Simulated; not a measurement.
# Al2Si3N: what a guessed cell relaxes into, part 4 of 4

Aim: relax a trial structure of Al2Si3N and see where it ends.

DFT PBE, scalar-relativistic, plane waves, PAW. Earlier steps stand in the parts before.

### 7 Variant: ecutwfc 800 eV, occupations.method tetrahedron_uncorrected, preconditioner none, width left out

Input file input.yaml:

```yaml
crystal:
  lattice:
    - [4.8455706251, 0.0, 0.0]
    - [-2.4227853126, 4.1963872572, 0.0]
    - [0.0, 0.0, 4.616994593]
  atoms:
    - { symbol: Al, position: [0.3333333333, 0.6666666667, 0.5] }
    - { symbol: Al, position: [0.6666666667, 0.3333333333, 0.5] }
    - { symbol: Si, position: [0.5, 0.0, 0.0] }
    - { symbol: Si, position: [0.0, 0.5, 0.0] }
    - { symbol: Si, position: [0.5, 0.5, 0.0] }
    - { symbol: "N", position: [0.0, 0.0, 0.0] }
basis:
  ecutwfc: "800 eV"
kpoints:
  mp_grid: { grid: [12, 12, 8] }
hamiltonian:
  xc: pbe
scf:
  occupations: { method: tetrahedron_uncorrected }
  mixing: { preconditioner: none }
output:
  forces: true
  eigenvalues: true
  stress: true
```

Command:

```console
$ dft run input.yaml --threads 1 --pin off --max-ram 2560MiB --backend cpu --events-out ev --progress --plain --runs-dir out
```

Standard output:

```text
Warning: RAYON_NUM_THREADS=1 ignored (pool sized by the plan → 1); use --threads N
Engine: dft, aarch64-unknown-linux-gnu
Pseudopotentials: kind: paw
Pseudopotential: Al, paw, valence charge 3, recommended cutoff 420 eV (normal), Al.paw
Pseudopotential: Si, paw, valence charge 4, recommended cutoff 420 eV (normal), Si.paw
Pseudopotential: N, paw, valence charge 5, recommended cutoff 420 eV (normal), N.paw
Functional definition: PBE
  parameter kappa = 0.804
  parameter beta = 0.06672455060314922
  exchange = pbe_x(kappa = kappa, mu = beta*pi^2/3)
  correlation = pbe_c(beta = beta)
Crystal: 6 atoms, lattice volume = 93.881 Å³
Basis set: ecut = 800 eV, 4821 PW (Γ), exchange–correlation on 90×90×90 points (8 copies of the dense FFT grid, shifted against one another)
Bands: 18, of which v1, the nominal top of the filled ones, is band 12 counted from 1 (11 counted from 0)
Symmetry: 24 space group operations
Space group: P6/mmm (ITA 191), of the structure as read, at distance tolerance 4.5e-5 Å
k-points: 95 of 1152
Non-local potential: Al, projectors of the file, l = 0: 2, l = 1: 2, l = 2: 1
Non-local potential: Si, projectors of the file, l = 0: 2, l = 1: 2, l = 2: 2
Non-local potential: N, projectors of the file, l = 0: 2, l = 1: 2, l = 2: 1
PAW form: soft (Blöchl's): semilocal exchange-correlation on the pseudo side does not see the compensation charge
PAW one-centre angular grid: Al, 110 points (default); XC on 64 Gauss nodes
PAW one-centre angular grid: Si, 110 points (default); XC on 64 Gauss nodes
PAW one-centre angular grid: N, 110 points (default); XC on 64 Gauss nodes
Initial density: superposition of atomic densities (neutral atoms: chi_scale 0, normalization atom), corrected by the library's trained network
Initial wavefunctions: pseudopotential atomic-orbital guess
Functional: x = pbe(κ = 0.804, μ = 0.2195149727645171), c = pbe(β = 0.06672455060314922)
SCF iter   1: F=—  HF=-3361.777314 eV  |F-HF|=—  |Δ(HF+E_count)|=         —  Δρ=5.89e-3  dr2=3.36e-2  ethr=1.77e-3  ⟨swp⟩=8.0  Hψ=11643  notcnv=0
SCF iter   2: F=—  HF=-3361.771609 eV  |F-HF|=—  |Δ(HF+E_count)|=   5.70e-3  Δρ=2.46e-3  dr2=7.85e-3  ethr=1.46e-4  ⟨swp⟩=2.8  Hψ=3771  notcnv=0  defer=133
SCF iter   3: F=—  HF=-3361.770446 eV  |F-HF|=—  |Δ(HF+E_count)|=   1.16e-3  Δρ=1.71e-3  dr2=3.34e-3  ethr=3.41e-5  ⟨swp⟩=2.5  Hψ=2890  notcnv=0  defer=133
SCF iter   4: F=—  HF=-3361.770859 eV  |F-HF|=—  |Δ(HF+E_count)|=   4.13e-4  Δρ=1.95e-3  dr2=5.04e-3  ethr=1.45e-5  ⟨swp⟩=2.4  Hψ=3130  notcnv=0  defer=133
SCF iter   5: F=—  HF=-3361.770382 eV  |F-HF|=—  |Δ(HF+E_count)|=   4.77e-4  Δρ=9.45e-4  dr2=1.17e-3  ethr=1.45e-5  ⟨swp⟩=1.8  Hψ=1733  notcnv=0  defer=133
SCF iter   6: F=—  HF=-3361.770266 eV  |F-HF|=—  |Δ(HF+E_count)|=   1.16e-4  Δρ=1.92e-4  dr2=4.51e-5  ethr=5.08e-6  ⟨swp⟩=2.1  Hψ=2036  notcnv=0  defer=133
SCF iter   7: F=—  HF=-3361.770249 eV  |F-HF|=—  |Δ(HF+E_count)|=   1.71e-5  Δρ=1.67e-5  dr2=3.00e-7  ethr=1.96e-7  ⟨swp⟩=2.3  Hψ=2651  notcnv=0  defer=133
SCF iter   8: F=-3361.770249 eV  HF=-3361.770249 eV  |F-HF|=3.54e-9  |Δ(HF+E_count)|=   8.46e-8  Δρ=2.76e-6  dr2=5.79e-9  ethr=4.35e-10  ⟨swp⟩=7.6  Hψ=7671  notcnv=0
SCF 1 converged in 8 iterations: F = -3361.770249 eV  dr2 = 5.79e-9
SCF converged after 8 iterations
Free energy (F): -3361.770249 eV
Harris-Foulkes:  -3361.770249 eV  (|F-HF|=3.54e-9)
Internal energy: -3361.770207 eV  (E = F + TS)
E sigma→0 (E₀):  -3361.770249 eV
Entropy (-TS):   -0.000042 eV (-0.007 meV/atom)
Fermi energy:    7.702015 eV
--- Per-component energies (eV) ---
  E_band       = 47.536613
  E_kinetic    = 293.022982
  E_local      = -340.403938  (includes V_loc(G=0)·N_el)
  E_nonlocal   = 143.797455
  E_hartree    = 128.506968
  E_xc         = -305.554345
  E_vxc        = -275.036383  (∫ρ·V_xc dr)
  E_paw        = -2597.397185  (= ΣΔE_a)
  E_vpaw       = -30.856316  (= ΣTr[D̂ρ^β])
  E_aug_tail   = 0.000004  (compensation charges beyond the density's cutoff)
  E_ewald      = -683.742148
  E_smearing   = -0.000042  (= −TS)
  E_closure    = -0.000000  (closes the sum)
  Σ components = -3361.770249   (vs F -3361.770249, Δ=0.00e0)
--- Forces (eV/Å), atoms counted from 1 ---
  atom   1  Al    -0.00000000    -0.00000000     0.00000000
  atom   2  Al     0.00000000     0.00000000     0.00000000
  atom   3  Si    -0.00000000    -0.00000000     0.00000000
  atom   4  Si     0.00000000     0.00000000     0.00000000
  atom   5  Si     0.00000000    -0.00000000     0.00000000
  atom   6  N      0.00000000    -0.00000000     0.00000000
  max |Σ_I F_I| component: 5.78e-19 eV/Å
--- Stress (GPa, compression-positive) ---
        0.220368       0.000000       0.000000
        0.000000       0.220368       0.000000
        0.000000       0.000000      -0.263887
  P = ⅓ Tr σ = 0.0589 GPa (0.589 kbar)
--- Band table (eV; the first three rows and the last of 95) ---
  k-point 0: bands = ["-7.1233", "-3.0037", "0.4802", "1.8716", "2.0624", "2.0624", "2.3450", "2.3450", "3.2293", "7.3516", "8.4250", "8.6899", "8.6899", "9.8529", "9.8529", "10.2280", "10.2280", "10.6302"]
  k-point 1: bands = ["-7.0973", "-2.9637", "0.5215", "1.0158", "2.0817", "2.0817", "2.4208", "2.4208", "4.2898", "7.3237", "7.7681", "7.7681", "7.8157", "10.1333", "10.1333", "10.9652", "10.9652", "11.4729"]
  k-point 2: bands = ["-7.0328", "-2.8426", "-0.0540", "0.6273", "2.1293", "2.1293", "2.6318", "2.6318", "5.8982", "6.6563", "6.6563", "6.9241", "7.3552", "9.8482", "9.8482", "11.4750", "11.4750", "12.6553"]
  k-point 94: bands = ["-5.9958", "-3.1936", "-3.1936", "0.8034", "0.8034", "3.0912", "3.4853", "4.0318", "4.0318", "7.3296", "8.9511", "8.9511", "10.4807", "10.4807", "10.9467", "11.6842", "12.3080", "12.3080"]
```

Run time: 22 s. Hardware: 1 thread of Arm Neoverse V1, shared host; peak memory 0.62 GiB.

```
    run     ending         energy change  pressure (GPa)  gap (eV)  force (eV/Å)  cycles  time
 step 6  converged                     0             0.0      0.00          0.00       -  54 s
variant  converged  +10.1 meV/atom (σ→0)             0.1      0.00          0.00       8  22 s
```

Changing the cutoff, smearing and mixing moves the energy by +10.1 meV/atom (σ→0 values). Mixing only sets the path, so the shift comes from the other change. More than one kind of setting changed, and this run alone doesn't tell their shares apart.

### 8 Results

The summary covers parts 1 to 4. Changes of volume or cell count from the first structure of part 1.

| quantity | value |
| --- | --- |
| symmetry at the end (tolerance 0.05 Å) | space group P6/mmm (No. 191) |
| conventional cell | a = 4.846 Å, b = 4.846 Å, c = 4.617 Å, α = 90.00°, β = 90.00°, γ = 120.00° |
| volume | 15.65 Å³/atom |
| energy over the elements (uncorrected; H, N, O, F and Cl as molecules) | +0.77 eV/atom |
| gap on the mesh | none (metal) |

**Reading.** The space group P6/mmm (No. 191) is kept, and the volume per atom shrinks by 9.2 % from the first guess. The formation energy is positive, so the separate elements lie lower. No finished test with a distortion of lower symmetry is shown, so the end may be a saddle point. A spin-polarised run here lost its starting moments, which speaks against magnetism, though one start doesn't rule it out. Other magnetic orders were not searched.
